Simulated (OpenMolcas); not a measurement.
# F, step by step, part 2 of 2

OpenMolcas 26.06. Earlier steps stand in the parts before.

### 2 The F atom: a single-point energy at CASSCF(7,4)/def2-TZVP (run 2)

Contents of coord.xyz:

```xyz
1

F      0.000000     0.000000     0.000000
```

Contents of step2.inp:

```
* F CASSCF

&gateway
 baslib=$CurrDir
 coord=coord.xyz
 basis=def2-TZVP
 group=NoSym

&seward

&rasscf
 fileorb=$CurrDir/step1.RasOrb
 spin=2
 nactel=7 0 0
 inactive=1
 ras2=4
 orblisting=Nothing
 orbappear=Compact
```

The basis set def2-TZVP is read from a file made from the Basis Set Exchange's data (not shown).

Started as:

```
$ export MOLCAS_MEM=1860
$ pymolcas step2.inp > step2.log
```

The log of the run:

```text
--- Start Module: gateway ---

                                              &GATEWAY

                       available to each process: 1.9 GB of memory, 1 thread

 Basis Set     1 Label: F.DEF2-TZVP
 Basis set is read from library:.
 basistype.tbl is not found

++    Symmetry information:
      ---------------------

                    Character Table for C1

                             E
                    a        1  x, y, xy, Rz, z, xz, Ry, yz, Rx, I
--

++    Basis set information:
      ----------------------

      Basis set label: F.DEF2-TZVP.........

      Electronic valence basis set:
      ------------------
      Associated Effective Charge   9.000000 au
      Associated Actual Charge      9.000000 au
      Nuclear Model: Point charge

      Shell  nPrim  nBasis  Cartesian Spherical Contaminant
         s      11       5        X
         p       6       3        X
         d       2       2                 X
         f       1       1                 X
--

++    Molecular structure info:
      -------------------------

                    ************************************************
                    **** Cartesian Coordinates / bohr, angstrom ****
                    ************************************************

     Center  Label                x              y              z                     x              y              z
        1      F1               0.000000       0.000000       0.000000              0.000000       0.000000       0.000000
--

            Nuclear Potential Energy              0.00000000 au

--- Stop Module: gateway /rc=_RC_ALL_IS_WELL_ ---

--- Start Module: seward ---

                                              &SEWARD

                       available to each process: 1.9 GB of memory, 1 thread

               SEWARD will generate:
                  Multipole Moment integrals up to order  2
                  Kinetic Energy integrals
                  Nuclear Attraction integrals (point charge)
                  One-Electron Hamiltonian integrals
                  Velocity integrals
                  Orbital angular momentum around (  0.0000   0.0000   0.0000 )
                  Velocity quadrupole around (  0.0000   0.0000   0.0000 )
                  Two-Electron Repulsion integrals

                   Integrals are discarded if absolute value <: 1.00E-14
                   Integral cutoff threshold is set to       <: 1.00E-16

            Nuclear Potential Energy              0.00000000 au

      Basis set specifications :
      Symmetry species         a
      Basis functions           31

--- Stop Module: seward /rc=_RC_ALL_IS_WELL_ ---

--- Start Module: rasscf ---

                                              &RASSCF

                       available to each process: 1.9 GB of memory, 1 thread

      Header of the ONEINT file:
      --------------------------

      OrdInt status: non-squared

      Cartesian coordinates in angstrom:
      -----------------------------------------------------
      No.  Label        X            Y            Z
      -----------------------------------------------------
       1   F1         0.00000000   0.00000000   0.00000000
      -----------------------------------------------------
      Nuclear repulsion energy =    0.00000000

++    Wave function specifications:
      -----------------------------

      Number of closed shell electrons           2
      Number of electrons in active shells       7
      Max number of holes in RAS1 space          0
      Max nr of electrons in RAS3 space          0
      Number of inactive orbitals                1
      Number of active orbitals                  4
      Number of secondary orbitals              26
      Spin quantum number                      0.5
      State symmetry                             1
--

++    Orbital specifications:
      -----------------------

      Symmetry species                           1
                                                 a
      Frozen orbitals                            0
      Inactive orbitals                          1
      Active orbitals                            4
      RAS1 orbitals                              0
      RAS2 orbitals                              4
      RAS3 orbitals                              0
      Secondary orbitals                        26
      Deleted orbitals                           0
      Number of basis functions                 31
--

++    CI expansion specifications:
      ----------------------------

      Number of CSFs                             4
      Number of determinants                     4
      Number of root(s) required                 1
      Root chosen for geometry opt.              1
      CI root used                               1

      highest root included in the CI            1
      max. size of the explicit Hamiltonian      4
--

++    Optimization specifications:
      ----------------------------

      RASSCF algorithm: Conventional
      Maximum number of macro iterations       200
      Maximum number of SX iterations          100
      Threshold for RASSCF energy            1.000E-08
      Threshold for max MO rotation          1.000E-01
      Threshold for max BLB element          1.000E-04
      Level shift parameter                  5.000E-01
      Make Quasi-Newton update
--

      The MO-coefficients are taken from the file:
      step1.RasOrb
      Title: RASSCF canonical orbitals for CASPT2

      Total molecular charge    0.00

      ************************************************************************************************************************
      *                                            Wave function control section                                             *
      ************************************************************************************************************************

                                         RASSCF iterations: Energy and convergence statistics
                                         ----------------------------------------------------

          iter iter root      energy       change     param      element    value   shift minimum  type update hh:mm:ss
 Nr of preliminary CI iterations:   1
 ###############################################################################
 ###    WARNING: Problems in orbital optimization.                           ###
 ###############################################################################
  Warning: In symmetry  1, orbital p=   2 has diagonal density matrix element D(p,p) close to two. (2 - D(p,p))=  4.440892E-16
  Warning: In symmetry  1, orbital p=   3 has diagonal density matrix element D(p,p) close to two. (2 - D(p,p))=  4.440892E-16
  Warning: In symmetry  1, orbital p=   4 has diagonal density matrix element D(p,p) close to two. (2 - D(p,p))=  4.440892E-16
        1   1    2    1   -99.40716747    0.00E+00  -1.84E-07    2  18 1  1.03E-06   0.50   0.00    SX    NO    0:00:00
 ###############################################################################
 ###    WARNING: Problems in orbital optimization.                           ###
 ###############################################################################
  Warning: In symmetry  1, orbital p=   2 has diagonal density matrix element D(p,p) close to two. (2 - D(p,p))= -8.881784E-16
  Warning: In symmetry  1, orbital p=   3 has diagonal density matrix element D(p,p) close to two. (2 - D(p,p))= -8.881784E-16
  Warning: In symmetry  1, orbital p=   4 has diagonal density matrix element D(p,p) close to two. (2 - D(p,p))= -8.881784E-16
        2   1    2    1   -99.40716747   -5.83E-13  -6.85E-08    2   6 1 -3.71E-07   0.50   0.00    SX    NO    0:00:00
 ###############################################################################
 ###    WARNING: Problems in orbital optimization.                           ###
 ###############################################################################
  Warning: In symmetry  1, orbital p=   2 has diagonal density matrix element D(p,p) close to two. (2 - D(p,p))=  0.000000E+00
  Warning: In symmetry  1, orbital p=   3 has diagonal density matrix element D(p,p) close to two. (2 - D(p,p))=  0.000000E+00
  Warning: In symmetry  1, orbital p=   4 has diagonal density matrix element D(p,p) close to two. (2 - D(p,p))=  0.000000E+00
        3   1    2    1   -99.40716747   -9.95E-14   2.79E-08    2   6 1 -1.51E-07   0.50   0.00    SX    NO    0:00:00
 ###############################################################################
 ###    WARNING: Problems in orbital optimization.                           ###
 ###############################################################################
  Warning: In symmetry  1, orbital p=   2 has diagonal density matrix element D(p,p) close to two. (2 - D(p,p))= -8.881784E-16
  Warning: In symmetry  1, orbital p=   3 has diagonal density matrix element D(p,p) close to two. (2 - D(p,p))= -8.881784E-16
  Warning: In symmetry  1, orbital p=   4 has diagonal density matrix element D(p,p) close to two. (2 - D(p,p))= -8.881784E-16
        4   1    1    1   -99.40716747    4.26E-14   0.00E+00    2   6 1 -5.79E-08   0.50   0.00    SX    NO    0:00:00
      Convergence after  4 iterations
        5   1    1    1   -99.40716747   -4.26E-14   0.00E+00    2   6 1 -5.79E-08   0.50   0.00    SX    NO    0:00:00

      ************************************************************************************************************************
                                                      Wave function printout:
                       occupation of active orbitals, and spin coupling of open shells (u,d: Spin up or down)
      ************************************************************************************************************************

      Note: transformation to natural orbitals
      has been made, which may change the order of the CSFs.

      printout of CI-coefficients larger than  0.05 for root  1
      energy=     -99.407167
      conf/sym  1111     Coeff  Weight
             1  222u   1.00000 1.00000

      Natural orbitals and occupation numbers for root  1
      sym 1:   2.000000   2.000000   2.000000   1.000000

      ************************************************************************************************************************
      *                                                    Final results                                                     *
      ************************************************************************************************************************

++    Final optimization conditions:
      ------------------------------

      Average CI energy                             -99.40716747
      RASSCF energy for state  1                    -99.40716747
      Super-CI energy                                 0.00000000
      RASSCF energy change                           -0.00000000
      Max change in MO coefficients               0.000E+00
      Max non-diagonal density matrix element     0.000E+00
      Maximum BLB matrix element                 -5.786E-08
      (orbital pair   2,   6 in symmetry   1)
      Norm of electronic gradient            7.988E-08
--

      Final state energy(ies):
      ------------------------

::    RASSCF root number  1 Total energy:    -99.40716747
      Von Neumann Entropy (Root   1) =  0.50000

      Mulliken population analysis for root number:  1
      -----------------------------------------------

++    Molecular charges:
      ------------------

      Mulliken charges per centre
      ---------------------------

                F1
      Total    9.0000

      N-E     -0.0000

      Total electronic charge=    9.000000

      Total            charge=   -0.000000
--

      Expectation values of various properties for root number:  1
      -----------------------------------------------------------

++    Molecular properties:
      ---------------------

      Charge (e):
                      =   -0.0000
      Dipole Moment (debye):
      Origin of the operator (angstrom)=    0.0000    0.0000    0.0000
                   X=  3.3967E-16               Y= -3.2337E-16               Z=  4.7668E-16           Total=  6.6870E-16
      Quadrupole Moment (debye*angstrom):
      Origin of the operator (angstrom)=    0.0000    0.0000    0.0000
                  XX= -3.9713E+00              XY=  3.0994E-12              XZ= -3.6840E-12              YY= -4.8752E+00
                  YZ=  3.3015E-10              ZZ= -4.8752E+00
      In traceless form (debye*angstrom)
                  XX=  9.0388E-01              XY=  4.6491E-12              XZ= -5.5261E-12              YY= -4.5194E-01
                  YZ=  4.9522E-10              ZZ= -4.5194E-01
--

      Mulliken spin population analysis for root number:  1
      ---------------------------------------------------

++    Molecular charges:
      ------------------

      Mulliken spin population per centre
      ---------------------------

                F1
      Total    1.0000

      Total electronic spin=    1.000000
--

      Average orbitals are written to the RASORB file
      Natural orbitals for root   1 are written to the RASORB.1 file
      Spin density orbitals for root   1 are written to the SPDORB.1 file

--- Stop Module: rasscf /rc=_RC_ALL_IS_WELL_ ---

.##################.
.# Happy landing! #.
.##################.

    Timing: Wall=0.88 User=0.62 System=0.25
```

It took 1 s on 1 thread of Intel Xeon 6975P-C (Granite Rapids), shared host; peak memory 0.37 GiB.

Runs 3 to 6 aren't shown in full; the table further down has their settings and results.

### 3 The F atom: the energy at MC-PDFT[tPBE](7,4)/def2-TZVP (run 7)

coord.xyz is that of step 2.

Contents of step7.inp:

```
&GATEWAY
  BasLib=$CurrDir
  Coord=coord.xyz
  Basis=def2-TZVP
  Group=NoSym

&SEWARD

&RASSCF
  FileOrb=$CurrDir/step2.RasOrb
  Spin=2
  Nactel=7 0 0
  Inactive=1
  Ras2=4
  OrbListing=Nothing
  OrbAppear=Compact

&MCPDFT
  KSDFT=T:PBE
```

The basis set def2-TZVP is read from a file made from the Basis Set Exchange's data (not shown).

Run the same way, it converges to -99.65398 Eh (log not shown).

Run 8 isn't shown in full; the table further down has it.

### 4 The F atom: a single-point energy at MRCI(7,4)/def2-TZVP (run 9)

coord.xyz is that of step 3.

Contents of step9.input:

```
* F MRCI

&GATEWAY
  BasLib
  $CurrDir
  Coord
  coord.xyz
  Basis
  def2-TZVP
  Group
  NoSym

&SEWARD

&RASSCF
  FileOrb
  $CurrDir/step2.RasOrb
  Spin
  2
  Nactel
  7 0 0
  Inactive
  1
  Ras2
  4
  OrbListing
  Nothing
  OrbAppear
  Compact

&MOTRA
  LumOrb
  Frozen
  1

&GUGA
  Electrons
  7
  Spin
  2
  Inactive
  0
  Active
  4
  CIAll
  1

&MRCI
  SDCI
```

The basis set def2-TZVP is read from a file made from the Basis Set Exchange's data (not shown).

Run the same way, it converges to -99.61720 Eh (log not shown).

### 5 All runs side by side

| run | level | active rule | inactive | energy (Eh) | dipole moment (D) of the reference | wall time |
| --- | --- | --- | --- | --- | --- | --- |
| 1 | ROHF/def2-TZVP | – | – | -99.407167 | 0.00 | 1.4 s |
| 2 | CASSCF(7,4)/def2-TZVP | full valence | 1 | -99.407167 | 0.00 | 1 s |
| 3 | CASPT2(7,4)/def2-TZVP | full valence | 1 | -99.612812 | 0.00 | 1.1 s |
| 4 | CASPT2[IPEA 0](7,4)/def2-TZVP | full valence | 1 | -99.615223 | 0.00 | 1.1 s |
| 5 | SC-NEVPT2(7,4)/def2-TZVP | full valence | 1 | -99.589716 | 0.00 | 1.1 s |
| 6 | PC-NEVPT2(7,4)/def2-TZVP | full valence | 1 | -99.590086 | 0.00 | 1.1 s |
| 7 | MC-PDFT[tPBE](7,4)/def2-TZVP | full valence | 1 | -99.653978 | 0.00 | 1.2 s |
| 8 | MC-PDFT[ftPBE](7,4)/def2-TZVP | full valence | 1 | -99.684855 | 0.00 | 1.2 s |
| 9 | MRCI(7,4)/def2-TZVP | full valence | 1 | -99.617204 | 0.00 | 1.2 s |

### 6 Summary of results

The summary covers parts 1 to 2.

| quantity | value |
| --- | --- |
| F atom, run 9: total energy | -99.61720 Eh |
| F atom, run 9: dipole moment (CASSCF density) | 0.00 D |

What this shows: Below the ROHF energy at the same shape and in the same basis (def2-TZVP): CASSCF(7,4) +0.0 mEh; CASPT2(7,4) -205.6 mEh; CASPT2[IPEA 0](7,4) -208.1 mEh; SC-NEVPT2(7,4) -182.5 mEh; PC-NEVPT2(7,4) -182.9 mEh; MRCI(7,4) -210.0 mEh. Active-space methods hold only the correlation inside their space unless a perturbation or CI step follows. All runs together took 10 s, the longest 1.4 s.
